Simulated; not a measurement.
# GdRe (CsCl type): the equilibrium volume, part 2 of 4

At what volume is GdRe (CsCl type) free of pressure? The start comes from a prototype table, not from a measured structure.

DFT PBE+U (U_eff = 6 eV on Gd 4f), scalar-relativistic, plane waves, PAW. Earlier steps stand in the parts before.

## (3) The same volume on a finer mesh

input.yaml

```yaml
crystal:
  lattice:
    - [3.5512460084, 0.0, 0.0]
    - [0.0, 3.5512460084, 0.0]
    - [0.0, 0.0, 3.5512460084]
  atoms:
    - { symbol: Gd, position: [0.0, 0.0, 0.0], spin: 7.0 }
    - { symbol: Re, position: [0.5, 0.5, 0.5] }
basis:
  ecutwfc: 420
  ecutrho_ratio: 4
kpoints:
  mp_grid: { grid: [8, 8, 8] }
hamiltonian:
  xc: pbe
  hubbard: { sites: [{ species: Gd, l: f, u_eff: 6.0 }] }
scf:
  occupations: { method: gaussian, width: 0.05 }
  lower_state_search: "off"
output:
  forces: true
  stress: true
  eigenvalues: true
  populations: true
  hubbard: { sites: [{ species: Gd, l: f }] }
magnetization:
  spin_polarized: true
checkpoint:
  read: start.run
  write: ck
  compress: false
  write_wavefunctions: false
  write_every: 100000
```

start.run holds the state that an earlier run reached from these same starting moments.

Launch:

```bash
$ dft run input.yaml --threads 2 --pin off --max-ram 2662MiB --backend cpu --events-out ev --progress --plain --runs-dir out
```

Log:

```text
Warning: RAYON_NUM_THREADS=2 ignored (pool sized by the plan → 2); use --threads N
Gd: projections on atomic orbitals take those of the free atom [Kr 4d10] 4f7 5s2 5p6 5d1 6s2, of charge +0.00 (hamiltonian.pseudopotentials.projection_atoms); the dataset's partial waves leave at most 2.5e-4 of an orbital's norm unspanned inside its sphere
Re: projections on atomic orbitals take those of the free atom [Kr 4d10 4f14] 5s2 5p6 5d5 6s2, of charge +0.00 (hamiltonian.pseudopotentials.projection_atoms); the dataset's partial waves leave at most 7.1e-5 of an orbital's norm unspanned inside its sphere
Engine: dft, aarch64-unknown-linux-gnu
Pseudopotentials: kind: paw
Pseudopotential: Gd, paw, valence charge 18, recommended cutoff 420 eV (normal), Gd.paw
Pseudopotential: Re, paw, valence charge 15, recommended cutoff 420 eV (normal), Re.paw
Functional definition: PBE
  parameter kappa = 0.804
  parameter beta = 0.06672455060314922
  exchange = pbe_x(kappa = kappa, mu = beta*pi^2/3)
  correlation = pbe_c(beta = beta)
Crystal: 2 atoms, lattice volume = 44.786 Å³
Basis set: ecut = 420 eV, 895 PW (Γ), exchange–correlation on 48×48×48 points (8 copies of the dense FFT grid, shifted against one another)
Bands: 24, of which v1, the nominal top of the filled ones, is band 17 counted from 1 (16 counted from 0)
Symmetry: 48 space group operations
Space group: Pm-3m (ITA 221), of the structure as read, at distance tolerance 3.6e-5 Å
Magnetic group: BNS 221.92 (UNI 1594), of the structure as read, at distance tolerance 3.6e-5 Å
k-points: 35 of 512
Non-local potential: Gd, projectors of the file, l = 0: 3, l = 1: 2, l = 2: 2, l = 3: 3
Non-local potential: Re, projectors of the file, l = 0: 3, l = 1: 2, l = 2: 2, l = 3: 1
PAW form: soft (Blöchl's): semilocal exchange-correlation on the pseudo side does not see the compensation charge
PAW one-centre angular grid: Gd, 590 points (default); XC on 64 Gauss nodes
PAW one-centre angular grid: Re, 590 points (default); XC on 64 Gauss nodes
Initial density: read from a saved state, or passed on in memory by an earlier SCF of this step, an earlier step, the calling program or the single point that the run made first
Starting moments: Σ|m| = 7 μB on 1 of 2 sites; this step starts from the density that it was given
Initial wavefunctions: pseudopotential atomic-orbital guess
Functional: x = pbe(κ = 0.804, μ = 0.2195149727645171), c = pbe(β = 0.06672455060314922)
iter 1 solved again at ethr=4.18e-5 eV; its pass at ethr=3.10e-3 eV (dr2=1.38e-2 eV) is discarded
SCF iter   1: F=—  HF=-20198.783644 eV  |F-HF|=—  |Δ(HF+E_count)|=         —  Δρ=3.09e-3 (↑1.74e-3 ↓3.09e-3)  dr2=1.39e-2  dr2_m=1.18e-3  M=6.537 μB ∫|m|=7.860 μB  β_m=0.30  ethr=4.18e-5  ⟨swp⟩=2.1  Hψ=9593  notcnv=0
preconditioner: auto → Kerker (q_TF=auto, 2.593 Å⁻¹)  [metal: Δε(μ)=0.012 eV  Ē_g=11.448 eV  σ=0.050 eV  W_gap=0.13  n_scr=18 (ndim 8)  ℏωp=26.6 eV  f_vac=0.000  D(μ)=4.88/eV (n_scr^D=80)]
spin=Collinear: Kerker preconditioning applied to the charge; magnetization (m = ρ↑ − ρ↓) channel mixes plain (no charge-response kernel on spin).
SCF iter   2: F=—  HF=-20198.782744 eV  |F-HF|=—  |Δ(HF+E_count)|=   9.00e-4  Δρ=1.88e-3 (↑1.22e-3 ↓1.88e-3)  dr2=2.97e-3  dr2_m=7.30e-4  M=6.529 μB ∫|m|=7.854 μB  β_m=0.46  ethr=4.18e-5  ⟨swp⟩=1.4  Hψ=1743  notcnv=0
SCF iter   3: F=—  HF=-20198.783464 eV  |F-HF|=—  |Δ(HF+E_count)|=   7.20e-4  Δρ=8.45e-4 (↑8.45e-4 ↓7.53e-4)  dr2=1.15e-4  dr2_m=2.36e-4  M=6.522 μB ∫|m|=7.841 μB  β_m=0.73  ethr=9.00e-6  ⟨swp⟩=2.0  Hψ=2026  notcnv=0
SCF iter   4: F=—  HF=-20198.784047 eV  |F-HF|=—  |Δ(HF+E_count)|=   5.83e-4  Δρ=4.39e-4 (↑4.15e-4 ↓4.39e-4)  dr2=1.81e-5  dr2_m=6.99e-5  M=6.532 μB ∫|m|=7.817 μB  β_m=0.69  ethr=3.49e-7  ⟨swp⟩=2.3  Hψ=3228  notcnv=0
SCF iter   5: F=—  HF=-20198.784114 eV  |F-HF|=—  |Δ(HF+E_count)|=   6.75e-5  Δρ=4.35e-4 (↑3.83e-4 ↓4.35e-4)  dr2=5.04e-6  dr2_m=6.77e-5  M=6.545 μB ∫|m|=7.803 μB  β_m=0.84  ethr=5.50e-8  ⟨swp⟩=2.2  Hψ=3164  notcnv=0
SCF iter   6: F=—  HF=-20198.784271 eV  |F-HF|=—  |Δ(HF+E_count)|=   1.57e-4  Δρ=4.47e-4 (↑4.18e-4 ↓4.47e-4)  dr2=7.75e-7  dr2_m=7.66e-5  M=6.576 μB ∫|m|=7.779 μB  β_m=0.92  ethr=1.53e-8  ⟨swp⟩=2.6  Hψ=2917  notcnv=0
SCF iter   7: F=—  HF=-20198.784257 eV  |F-HF|=—  |Δ(HF+E_count)|=   1.42e-5  Δρ=4.66e-4 (↑4.05e-4 ↓4.66e-4)  dr2=3.97e-6  dr2_m=7.77e-5  M=6.573 μB ∫|m|=7.781 μB  β_m=0.03  ethr=2.35e-9  ⟨swp⟩=2.4  Hψ=2680  notcnv=0
SCF iter   8: F=—  HF=-20198.784217 eV  |F-HF|=—  |Δ(HF+E_count)|=   4.02e-5  Δρ=4.20e-4 (↑4.03e-4 ↓4.20e-4)  dr2=9.44e-7  dr2_m=6.91e-5  M=6.564 μB ∫|m|=7.786 μB  β_m=0.18  ethr=2.35e-9  ⟨swp⟩=2.4  Hψ=2813  notcnv=0
SCF iter   9: F=—  HF=-20198.784027 eV  |F-HF|=—  |Δ(HF+E_count)|=   1.90e-4  Δρ=4.28e-4 (↑4.28e-4 ↓3.25e-4)  dr2=1.89e-5  dr2_m=5.58e-5  M=6.526 μB ∫|m|=7.817 μB  β_m=0.68  ethr=2.35e-9  ⟨swp⟩=3.7  Hψ=3999  notcnv=0
[... 60 lines left out ...]
SCF iter  70: F=—  HF=-20198.784764 eV  |F-HF|=—  |Δ(HF+E_count)|=   7.21e-5  Δρ=6.95e-4 (↑5.72e-4 ↓6.95e-4)  dr2=2.23e-5  dr2_m=1.63e-4  M=6.659 μB ∫|m|=7.716 μB  β_m=0.00  ethr=2.35e-9  ⟨swp⟩=2.2  Hψ=2805  notcnv=0  defer=2
SCF iter  71: F=—  HF=-20198.784686 eV  |F-HF|=—  |Δ(HF+E_count)|=   7.74e-5  Δρ=6.70e-4 (↑5.47e-4 ↓6.70e-4)  dr2=2.09e-5  dr2_m=1.51e-4  M=6.647 μB ∫|m|=7.724 μB  ethr=2.35e-9  ⟨swp⟩=3.6  Hψ=5613  notcnv=0
Mixer restart at iter 71: flushing history
iteration 71: the SCF's residuals had fallen too slowly under its mixing. It goes on by minimising its free energy, and can end on another state than longer mixing would; under `scf.algorithm: density_mixing` no SCF does so, but by `scf.convergence.dm_fallback`
SCF iter  72: F=—  HF=-20198.788666 eV  |F-HF|=—  |Δ(HF+E_count)|=   3.98e-3  Δρ=1.01e-3 (↑1.01e-3 ↓3.76e-4)  dr2=8.92e-4  dr2_m=1.49e-4  M=7.059 μB ∫|m|=7.486 μB  ethr=2.35e-9  ⟨swp⟩=4.7  Hψ=12895  notcnv=0
SCF iter  73: F=—  HF=-20198.788819 eV  |F-HF|=—  |Δ(HF+E_count)|=   1.53e-4  Δρ=4.19e-4 (↑4.19e-4 ↓4.10e-4)  dr2=9.54e-6  dr2_m=6.71e-5  M=7.077 μB ∫|m|=7.464 μB  ethr=2.35e-9  ⟨swp⟩=4.3  Hψ=8446  notcnv=0
SCF iter  74: F=—  HF=-20198.788946 eV  |F-HF|=—  |Δ(HF+E_count)|=   1.27e-4  Δρ=1.03e-4 (↑1.03e-4 ↓4.43e-5)  dr2=5.51e-6  dr2_m=1.83e-6  M=7.110 μB ∫|m|=7.433 μB  ethr=2.35e-9  ⟨swp⟩=4.0  Hψ=7442  notcnv=0
SCF iter  75: F=—  HF=-20198.788949 eV  |F-HF|=—  |Δ(HF+E_count)|=   2.55e-6  Δρ=2.03e-5 (↑2.03e-5 ↓8.15e-6)  dr2=2.25e-7  dr2_m=4.22e-8  M=7.106 μB ∫|m|=7.436 μB  ethr=2.35e-9  ⟨swp⟩=2.4  Hψ=5599  notcnv=0
SCF iter  76: F=—  HF=-20198.788949 eV  |F-HF|=—  |Δ(HF+E_count)|=   7.20e-8  Δρ=9.18e-6 (↑2.73e-6 ↓9.18e-6)  dr2=8.91e-8  dr2_m=8.60e-9  M=7.106 μB ∫|m|=7.436 μB  ethr=3.03e-10  ⟨swp⟩=3.6  Hψ=6851  notcnv=0
SCF iter  77: F=-20198.788949 eV  HF=-20198.788949 eV  |F-HF|=2.04e-10  |Δ(HF+E_count)|=   2.83e-9  Δρ=2.98e-6 (↑2.98e-6 ↓1.93e-6)  dr2=1.69e-9  dr2_m=2.24e-9  M=7.106 μB ∫|m|=7.437 μB  ethr=2.70e-10  ⟨swp⟩=2.8  Hψ=5185  notcnv=0
SCF iter  78: F=-20198.788949 eV  HF=-20198.788949 eV  |F-HF|=2.00e-10  |Δ(HF+E_count)|=  3.64e-12  Δρ=2.98e-6 (↑2.98e-6 ↓1.93e-6)  dr2=1.69e-9  dr2_m=2.24e-9  M=7.106 μB ∫|m|=7.437 μB  ethr=5.12e-12  ⟨swp⟩=2.1  Hψ=5548  notcnv=0
SCF 1 converged in 78 iterations: F = -20198.788949 eV  dr2 = 1.69e-9
SCF converged after 78 iterations
Magnetization: 7.1061 μB (20.0530 up, 12.9470 down)
Absolute magnetization: 7.4367 μB (∫|ρ↑−ρ↓|, with the PAW one-centre terms)
Spin contamination: 0.1039 ħ² per cell (⟨S²⟩ above its minimum at these occupations)
Per-site moments (μB) at R_I (Å): [(7.10209214352206, 1.2686310690745255), (-0.16272301255791588, 1.2686310690745255)]
Free energy (F): -20198.788949 eV
Harris-Foulkes:  -20198.788949 eV  (|F-HF|=2.00e-10)
Internal energy: -20198.785330 eV  (E = F + TS)
E sigma→0 (E₀):  -20198.787139 eV
Entropy (-TS):   -0.003618 eV (-1.809 meV/atom)
Fermi energy:    16.203803 eV
--- Per-component energies (eV) ---
  E_band       = -137.124050
  E_kinetic    = 942.436126
  E_local      = -2805.090908  (includes V_loc(G=0)·N_el)
  E_nonlocal   = 338.237647
  E_hartree    = 1104.153446
  E_xc         = -635.552945
  E_vxc        = -554.969351  (∫ρ·V_xc dr)
  E_hubbard    = 0.106761  (on-site DFT+U / exact-exchange correction)
  E_vhub       = -20.848707  (the Hubbard potential's part of the band-sum identity)
  E_paw        = -15107.071223  (= ΣΔE_a)
  E_vpaw       = -245.198104  (= ΣTr[D̂ρ^β])
  E_aug_tail   = -0.000078  (compensation charges beyond the density's cutoff)
  E_ewald      = -4036.004157
  E_smearing   = -0.003618  (= −TS)
  E_closure    = -0.000000  (closes the sum)
  Σ components = -20198.788949   (vs F -20198.788949, Δ=0.00e0)
--- Forces (eV/Å), atoms counted from 1 ---
  atom   1  Gd    -0.00000000    -0.00000000     0.00000000
  atom   2  Re     0.00000000    -0.00000000     0.00000000
  max |Σ_I F_I| component: 5.26e-29 eV/Å
--- Stress (GPa, compression-positive) ---
       -6.595910       0.000000       0.000000
        0.000000      -6.595910       0.000000
        0.000000       0.000000      -6.595910
  P = ⅓ Tr σ = -6.5959 GPa (-65.959 kbar)
--- Band table (eV; the first three rows and the last of 70) ---
  k-point 0 ↑: bands = ["-62.7640", "-27.7815", "-24.6248", "-24.6248", "-24.6248", "-5.0148", "-5.0148", "-5.0148", "9.5113", "9.5113", "9.5113", "9.5481", "9.5481", "9.5481", "9.5737", "10.1024", "13.2704", "13.2704", "16.3368", "16.3368", "16.3368", "19.7693", "19.7693", "23.0081"]
  k-point 1 ↑: bands = ["-62.7640", "-27.7791", "-24.6287", "-24.6241", "-24.6241", "-5.0927", "-5.0116", "-5.0116", "9.4985", "9.5150", "9.5150", "9.5330", "9.5513", "9.5513", "9.5673", "10.4053", "13.4230", "13.4925", "16.3147", "16.3147", "16.4309", "19.3946", "19.8772", "21.6401"]
  k-point 2 ↑: bands = ["-62.7637", "-27.7731", "-24.6381", "-24.6224", "-24.6224", "-5.2751", "-5.0038", "-5.0038", "9.4693", "9.4999", "9.5176", "9.5176", "9.5521", "9.5656", "9.5656", "11.2468", "13.8553", "14.0042", "16.2860", "16.2860", "16.6789", "18.4838", "19.7307", "20.1547"]
  k-point 34 ↓: bands = ["-62.8441", "-24.7698", "-24.7698", "-24.7698", "-24.5727", "-3.1825", "-3.1825", "-3.1825", "15.4673", "15.4673", "15.4673", "16.0053", "16.0053", "16.0053", "17.9278", "17.9278", "18.8628", "20.7403", "20.7403", "20.7403", "20.8623", "20.8623", "20.8623", "21.7712"]
Occupation matrices written to <dir>
--- Löwdin populations: 2 sites ---
  site symbol       q [e]    m [muB]
     0     Gd     18.0888     7.2858
     1     Re     14.8161    -0.1897
  spilling = 0.002882 (of n_electrons = 33.000000)
--- Occupation matrices: 1 shell (run DFT+U table (all-electron-ortho-atomic); ε = 4.37e-4) ---
  Gd0 f_4F: site group Oh (m-3m)
  Gd0 f_4F up     Tr n = 6.9925  λ = 0.998 0.999 0.999 0.999 0.999 0.999 0.999  [xyz 1.00 (A2u 1.00) A2u(1.00) | 3× z3 0.33 (T1u 1.00) T1u(1.00) | 3× z(x2-y2) 0.33 (T2u 1.00) T2u(1.00)]
  Gd0 f_4F dn     Tr n = 0.0282  λ = 0.003 0.003 0.003 0.004 0.005 0.005 0.005  [3× z3 0.33 (T1u 1.00) T1u(1.00) | xyz 1.00 (A2u 1.00) A2u(1.00) | 3× z(x2-y2) 0.33 (T2u 1.00) T2u(1.00)]
  Tr n, λ and their labels are of the run-group-symmetrised matrices; stabiliser: 48 of 96 elements of G0×{1,Θ} (closed), max defect 4.1e-15 at τ = 9.3e-5
```

It took 25 s on 2 threads of Arm Neoverse V2, shared host; peak memory 0.49 GiB.

This gives: volume 22.393 Å³/atom, pressure -6.60 GPa, a metal on this mesh, spin moments in the atoms' spheres Gd 7.10; Re -0.16 μB.

(Continued in part 3 of 4.)
